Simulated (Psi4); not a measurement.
# C2H5AlO (SMILES [CH3][Al]1[CH2][O]1) at wB97M-V/6-31G(d) (spherical functions)

Aim: the vertical ionisation energy of C2H5AlO at wB97M-V/6-31G* (spherical functions), from 2 runs. 

The results are computed with Psi4 1.11.

3 further runs of the same task are left out: 3 set aside as unsound or not needed.

### Step 1. The system as given

C2H5AlO: 9 atoms, total charge 0, spin state singlet. As SMILES, `[CH3][Al]1[CH2][O]1`. The coordinates come from a PBE0-D4/def2-TZVP relaxation.

Bond lengths: C1–Al2 1.934 Å, Al2–C3 1.883 Å, Al2–O4 1.707 Å, C3–O4 1.488 Å, C1–H5 1.093 Å, C1–H6 1.091 Å, C1–H7 1.094 Å, C3–H8 1.091 Å, C3–H9 1.091 Å. Some angles: C1–Al2–C3 171.7°, C1–Al2–O4 139.6°, C3–Al2–O4 48.7°, Al2–C3–O4 59.5°, Al2–O4–C3 71.8°, Al2–C1–H5 110.3°, Al2–C1–H6 112.2°, Al2–C1–H7 110.1°, Al2–C3–H8 123.8°, Al2–C3–H9 123.8°.

### Step 2. A single-point energy at wB97M-V/6-31G(d) (spherical functions)

File input.in:

```
memory 2.2 GB

molecule geom {
  C     -0.670900     1.320200    -1.081500
  Al     0.051300    -0.076700     0.044200
  C      0.678700    -1.280200     1.349300
  O      0.789300    -1.609500    -0.097900
  H      0.039700     1.575000    -1.872100
  H     -0.900200     2.226000    -0.517500
  H     -1.591200     0.976800    -1.562100
  H      0.038500    -1.980500     1.887700
  H      1.653200    -1.197400     1.832800
  units angstrom
  symmetry c1
}

set reference rks
set puream true
set e_convergence 1e-09
set d_convergence 1e-08
set scf_type pk
set dft_radial_points 99
set dft_spherical_points 590

result = energy("wb97m-v/6-31G*")
```

On the command line:

```sh
$ psi4 -i input.in -o input.out -n 1
```

input.out:

```text
[...]
  Running in c1 symmetry.
[...]
  Nuclear repulsion =  145.500629802387095
[...]
  Multiplicity = 1
[...]
  Nalpha       = 19
  Nbeta        = 19
[...]
    Number of basis functions: 70
[...]
   @RKS iter   1:  -396.45305599524795   -6.82098e-01   1.08290e-02 DIIS/ADIIS
[...]
   @RKS iter  13:  -396.74520172811486   -3.29692e-12   3.76020e-09 DIIS
[...]
    Orbital Energies [Eh]
    ---------------------
    Doubly Occupied:
       1A    -56.291628     2A    -19.305266     3A    -10.358569
       4A    -10.346789     5A     -4.281242     6A     -2.797911
       7A     -2.792935     8A     -2.790625     9A     -1.071788
      10A     -0.818112    11A     -0.724860    12A     -0.521890
      13A     -0.517101    14A     -0.514849    15A     -0.514394
      16A     -0.475022    17A     -0.414656    18A     -0.352664
      19A     -0.302783
[...]
  @RKS Final Energy:  -396.74520172811486
   => Energetics <=
    Nuclear Repulsion Energy =            145.5006298023870954
    One-Electron Energy =                -835.8678634628145119
    Two-Electron Energy =                 322.6807343079551629
    DFT Exchange-Correlation Energy =     -29.2130599506918038
    Empirical Dispersion Energy =           0.0000000000000000
    VV10 Nonlocal Energy =                  0.1543575750492467
    Total Energy =                       -396.7452017281148642
[...]
 Multipole Moments:
 ------------------------------------------------------------------------------------
     Multipole            Electronic (a.u.)      Nuclear  (a.u.)        Total (a.u.)
 ------------------------------------------------------------------------------------
 L = 1.  Multiply by 2.5417464519 to convert [e a0] to [Debye]
 Dipole X            :          0.8955776           -1.4534531           -0.5578755
 Dipole Y            :         -1.7670325            2.9078582            1.1408257
 Dipole Z            :          0.3169657           -0.3945048           -0.0775390
 Magnitude           :                                                    1.2722896
[...]
```

It took 5.4 min on 1 thread of AMD EPYC 7R43 (Zen 3), shared host; peak memory 1.3 GiB.

### Step 3. The doublet cation at the same level

File calc.py:

```python
import psi4

psi4.set_memory('2200 MB')
psi4.set_num_threads(1)
psi4.core.set_output_file('run.log', False)

mol = psi4.geometry("""
1 2
C     -0.670900     1.320200    -1.081500
Al     0.051300    -0.076700     0.044200
C      0.678700    -1.280200     1.349300
O      0.789300    -1.609500    -0.097900
H      0.039700     1.575000    -1.872100
H     -0.900200     2.226000    -0.517500
H     -1.591200     0.976800    -1.562100
H      0.038500    -1.980500     1.887700
H      1.653200    -1.197400     1.832800
symmetry c1
""")

options = {'reference': 'uks', 'puream': True, 'e_convergence': 1e-09, 'd_convergence': 1e-08, 'scf_type': 'pk', 'dft_radial_points': 99, 'dft_spherical_points': 590, 'maxiter': 100}
psi4.set_options(options)

result, w = psi4.energy('wb97m-v/6-31G*', return_wfn=True)
print('E =', round(result, 9))
```

On the command line:

```sh
$ python calc.py
```

run.log:

```text
[...]
  Running in c1 symmetry.
[...]
  Nuclear repulsion =  145.500629802387095
[...]
  Multiplicity = 2
[...]
  Nalpha       = 19
  Nbeta        = 18
[...]
    Number of basis functions: 70
[...]
   @UKS iter   1:  -396.25416101891875   -4.83203e-01   8.48490e-03 ADIIS/DIIS
[...]
   @UKS iter  15:  -396.43741754180866   -1.27898e-11   7.82734e-09 DIIS
[...]
   @S^2 Observed:                7.535555113E-01
[...]
    Orbital Energies [Eh]
    ---------------------
    Alpha Occupied:
       1A    -56.573405     2A    -19.620743     3A    -10.652865
       4A    -10.535100     5A     -4.558435     6A     -3.073334
       7A     -3.072415     8A     -3.067631     9A     -1.378097
      10A     -1.013938    11A     -0.999697    12A     -0.817757
      13A     -0.797746    14A     -0.757123    15A     -0.693558
      16A     -0.692469    17A     -0.639265    18A     -0.638591
      19A     -0.608244
    Alpha Virtual:
      20A     -0.170935    21A     -0.163416    22A     -0.113721
      23A     -0.031661    24A     -0.018414    25A      0.001392
[...]
  @UKS Final Energy:  -396.43741754180866
   => Energetics <=
    Nuclear Repulsion Energy =            145.5006298023870954
    One-Electron Energy =                -826.1420094019983935
    Two-Electron Energy =                 313.0976369319498076
    DFT Exchange-Correlation Energy =     -29.0455029155965150
    Empirical Dispersion Energy =           0.0000000000000000
    VV10 Nonlocal Energy =                  0.1518280414494075
    Total Energy =                       -396.4374175418086566
[...]
 Multipole Moments:
 ------------------------------------------------------------------------------------
     Multipole            Electronic (a.u.)      Nuclear  (a.u.)        Total (a.u.)
 ------------------------------------------------------------------------------------
 L = 1.  Multiply by 2.5417464519 to convert [e a0] to [Debye]
 Dipole X            :          1.1773986           -1.4534531           -0.2760545
 Dipole Y            :         -2.2789373            2.9078582            0.6289209
 Dipole Z            :          1.2959454           -0.3945048            0.9014406
 Magnitude           :                                                    1.1332885
[...]
```

Standard output:

```text
E = -396.437417542
```

Run time: 7.1 min. Hardware: 1 thread of AMD EPYC 7R43 (Zen 3), shared host; peak memory 1.3 GiB.

### Step 4. What came out

Level: wB97M-V/6-31G* (spherical functions).

```
                                          quantity          value
                     singlet C2H5AlO: total energy  -396.74520 Eh
                    singlet C2H5AlO: dipole moment         3.23 D
                      singlet C2H5AlO: HOMO energy       -8.24 eV
                      singlet C2H5AlO: LUMO energy        1.27 eV
                    singlet C2H5AlO: HOMO–LUMO gap        9.51 eV
                      doublet cation: total energy  -396.43742 Eh
doublet cation: HOMO energy (highest over α and β)      -16.55 eV
 doublet cation: LUMO energy (lowest over α and β)       -8.55 eV
                              doublet cation: ⟨S²⟩          0.754
vertical ionisation energy (to the doublet cation)       8.375 eV
```

What this shows: The vertical ionisation energy comes to 8.38 eV (808 kJ/mol). −ε(HOMO) before ionisation, 8.24 eV, is 0.14 eV below this ionisation energy.
